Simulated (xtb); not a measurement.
# GFN1-xTB run of CH6AlBClGa (SMILES [CH3][Al]([GaH2])[BH]Cl)

Aim: the vertical singlet–triplet gap of CH6AlBClGa at GFN1-xTB, from 2 runs. 

The results are computed with xtb 6.7.1.

22 further runs of the same task are left out: 22 set aside as unsound or not needed.

### 1 The structure to begin with

CH6AlBClGa has 11 atoms, charge 0, and is taken as a singlet. As SMILES, `[CH3][Al]([GaH2])[BH]Cl`. The shape comes from GFN2-xTB, which is rough for such elements, and wasn't checked as a minimum. This is one conformer, not always the lowest.

Bond lengths: C1–Al2 1.984 Å, Al2–Ga3 2.536 Å, Al2–B4 2.184 Å, Ga3–Cl5 2.471 Å, B4–Cl5 1.718 Å, C1–H6 1.099 Å, C1–H7 1.098 Å, C1–H8 1.097 Å, Ga3–H9 1.616 Å, Ga3–H10 1.616 Å, B4–H11 1.178 Å. Some angles: C1–Al2–Ga3 139.7°, C1–Al2–B4 132.0°, Ga3–Al2–B4 88.3°, Al2–Ga3–Cl5 72.0°, Al2–B4–Cl5 97.3°, Ga3–Cl5–B4 102.4°, Al2–C1–H6 112.4°, Al2–C1–H7 112.0°, Al2–C1–H8 113.2°, Al2–Ga3–H9 128.1°.

### 2 Energy and gradient at GFN1-xTB

geom.xyz

```xyz
11

C     -1.95330000     0.58783000     1.22528000
Al    -0.36437000     0.08287000     0.15007000
Ga     2.16657000     0.12602000     0.30332000
B     -0.16575000    -0.83892000    -1.81949000
Cl     1.55059000    -0.90411000    -1.85716000
H     -1.77730000     0.48870000     2.30559000
H     -2.82397000    -0.03856000     0.99264000
H     -2.27314000     1.62511000     1.06424000
H      3.15762000    -1.06679000     0.75728000
H      3.17235000     1.21399000    -0.34132000
H     -0.68929000    -1.27614000    -2.78046000
```

Command:

```bash
$ xtb geom.xyz --gfn 1 --json --grad > out.txt
```

Standard output:

```text
* xtb version 6.7.1
[...]
          :  # basis functions                  50          :
[...]
          :  # electrons                        26          :
[...]
          :  Hamiltonian                  GFN1-xTB          :
[...]
          :  net charge                          0          :
          :  unpaired electrons                  0          :
[...]
   *** convergence criteria satisfied after 10 iterations ***
[...]
         ::                     SUMMARY                     ::
         :::::::::::::::::::::::::::::::::::::::::::::::::::::
         :: total energy             -13.572971316024 Eh    ::
         :: gradient norm              0.065590277123 Eh/a0 ::
         :: HOMO-LUMO gap              1.954094012880 eV    ::
         ::.................................................::
         :: SCC energy               -13.667432754918 Eh    ::
         :: -> electrostatic           0.012076325687 Eh    ::
         :: repulsion energy           0.098248223509 Eh    ::
         :: dispersion energy         -0.003786784615 Eh    ::
         :: halogen bond corr.         0.000000000000 Eh    ::
         :: add. restraining           0.000000000000 Eh    ::
         :: total charge               0.000000000000 e     ::
         :::::::::::::::::::::::::::::::::::::::::::::::::::::
[...]
        13        2.0000           -0.3711744             -10.1002 (HOMO)
        14                         -0.2993627              -8.1461 (LUMO)
[...]
     #   Z sym  total        # sym  WBO       # sym  WBO       # sym  WBO
 ---------------------------------------------------------------------------
     1   6 C    3.827 --     7 H    0.929     6 H    0.927     8 H    0.925
                             2 Al   0.844
     2  13 Al   2.821 --     1 C    0.844     3 Ga   0.765     4 B    0.744
                             5 Cl   0.122
     3  31 Ga   3.007 --    10 H    0.816     9 H    0.815     2 Al   0.765
                             5 Cl   0.413
     4   5 B    2.976 --     5 Cl   1.098    11 H    0.923     2 Al   0.744
     5  17 Cl   1.688 --     4 B    1.098     3 Ga   0.413     2 Al   0.122
     6   1 H    0.996 --     1 C    0.927
     7   1 H    0.995 --     1 C    0.929
     8   1 H    0.995 --     1 C    0.925
     9   1 H    0.947 --     3 Ga   0.815
    10   1 H    0.946 --     3 Ga   0.816
[...]
          | TOTAL ENERGY              -13.572971316024 Eh   |
          | GRADIENT NORM               0.065590277123 Eh/α |
          | HOMO-LUMO GAP               1.954094012880 eV   |
           -------------------------------------------------
[...]
```

Standard error:

```text
normal termination of xtb
```

Run time: 0.068 s. Hardware: 1 thread of Intel Xeon Platinum 8259CL at 2.50GHz (Skylake/Cascade Lake), shared host.

### 3 The triplet at the same level

input.inp

```
$chrg 0
$spin 2
$end
```

mol.coord

```
$coord
     -3.691202039232      1.110837707839      2.315443625981  c
     -0.688559508030      0.156601603948      0.283591199523  al
      4.094223929830      0.238143286225      0.573191728121  ga
     -0.313222105157     -1.585329040471     -3.438337786495  b
      2.930190431583     -1.708520286535     -3.509523769610  cl
     -3.358610241297      0.923509157105      4.356933655676  h
     -5.336529884159     -0.072867839366      1.875817740349  h
     -4.295612042932      3.071012822391      2.011122130872  h
      5.967037005641     -2.015940932490      1.431051799657  h
      5.994872671457      2.294108618034     -0.645001320857  h
     -1.302569320443     -2.411555096680     -5.254307900477  h
$end
```

Command:

```bash
$ xtb mol.coord --json --gfn 1 --grad -I input.inp --parallel 1 | tee run.log
```

Standard output:

```text
* xtb version 6.7.1
[...]
          :  # basis functions                  50          :
[...]
          :  # electrons                        26          :
[...]
          :  Hamiltonian                  GFN1-xTB          :
[...]
          :  net charge                          0          :
          :  unpaired electrons                  2          :
[...]
   *** convergence criteria satisfied after 11 iterations ***
[...]
         ::                     SUMMARY                     ::
         :::::::::::::::::::::::::::::::::::::::::::::::::::::
         :: total energy             -13.490243708313 Eh    ::
         :: gradient norm              0.094015503907 Eh/a0 ::
         :: HOMO-LUMO gap              1.219821141220 eV    ::
         ::.................................................::
         :: SCC energy               -13.584705147205 Eh    ::
         :: -> electrostatic           0.007417303616 Eh    ::
         :: repulsion energy           0.098248223506 Eh    ::
         :: dispersion energy         -0.003786784615 Eh    ::
         :: halogen bond corr.         0.000000000000 Eh    ::
         :: add. restraining           0.000000000000 Eh    ::
         :: total charge               0.000000000000 e     ::
         :::::::::::::::::::::::::::::::::::::::::::::::::::::
[...]
        14        1.0000           -0.2752968              -7.4912 (HOMO)
        15                         -0.2304692              -6.2714 (LUMO)
[...]
     #   Z sym  total        # sym  WBO       # sym  WBO       # sym  WBO
 ---------------------------------------------------------------------------
     1   6 c    3.824 --     8 h    0.927     7 h    0.927     6 h    0.925
                             2 al   0.838
     2  13 al   2.844 --     1 c    0.838     4 b    0.836     3 ga   0.674
                             5 cl   0.132
     3  31 ga   3.037 --     9 h    0.802    10 h    0.802     2 al   0.674
                             5 cl   0.478     4 b    0.161
     4   5 b    3.005 --     5 cl   0.982    11 h    0.881     2 al   0.836
                             3 ga   0.161
     5  17 cl   1.646 --     4 b    0.982     3 ga   0.478     2 al   0.132
     6   1 h    0.995 --     1 c    0.925
     7   1 h    0.995 --     1 c    0.927
     8   1 h    0.996 --     1 c    0.927
     9   1 h    0.954 --     3 ga   0.802
[...]
          | TOTAL ENERGY              -13.490243708313 Eh   |
          | GRADIENT NORM               0.094015503907 Eh/α |
          | HOMO-LUMO GAP               1.219821141220 eV   |
           -------------------------------------------------
[...]
```

Standard error:

```text
normal termination of xtb
```

Run time: 0.068 s. Hardware: 1 thread of Intel Xeon Platinum 8259CL at 2.50GHz (Skylake/Cascade Lake), shared host.

### 4 Summary of results

At GFN1-xTB:

| quantity | value |
| --- | --- |
| singlet: total energy | -13.57297 Eh |
| singlet: dipole moment | 4.19 D |
| singlet: HOMO energy | -10.10 eV |
| singlet: LUMO energy | -8.15 eV |
| singlet: HOMO–LUMO gap | 1.95 eV |
| singlet: dispersion energy | -9.94 kJ/mol |
| singlet: largest force on an atom | 2.186 eV/Å |
| triplet: total energy | -13.49024 Eh |
| triplet: dipole moment | 3.33 D |
| triplet: HOMO energy (partly filled) | -7.49 eV |
| triplet: LUMO energy | -6.27 eV |
| triplet: dispersion energy | -9.94 kJ/mol |
| triplet: largest force on an atom | 3.836 eV/Å |
| vertical energy of the triplet above the singlet | 2.251 eV |

In words: The method runs without spin polarisation, so open shells lack the exchange term that lowers high spin: such gaps come out too high and can have the wrong sign. The largest force (singlet) is 2.19 eV/Å: the shape isn't a stationary point for this species at this level. At this shape the triplet lies 2.25 eV (217 kJ/mol) above the singlet.
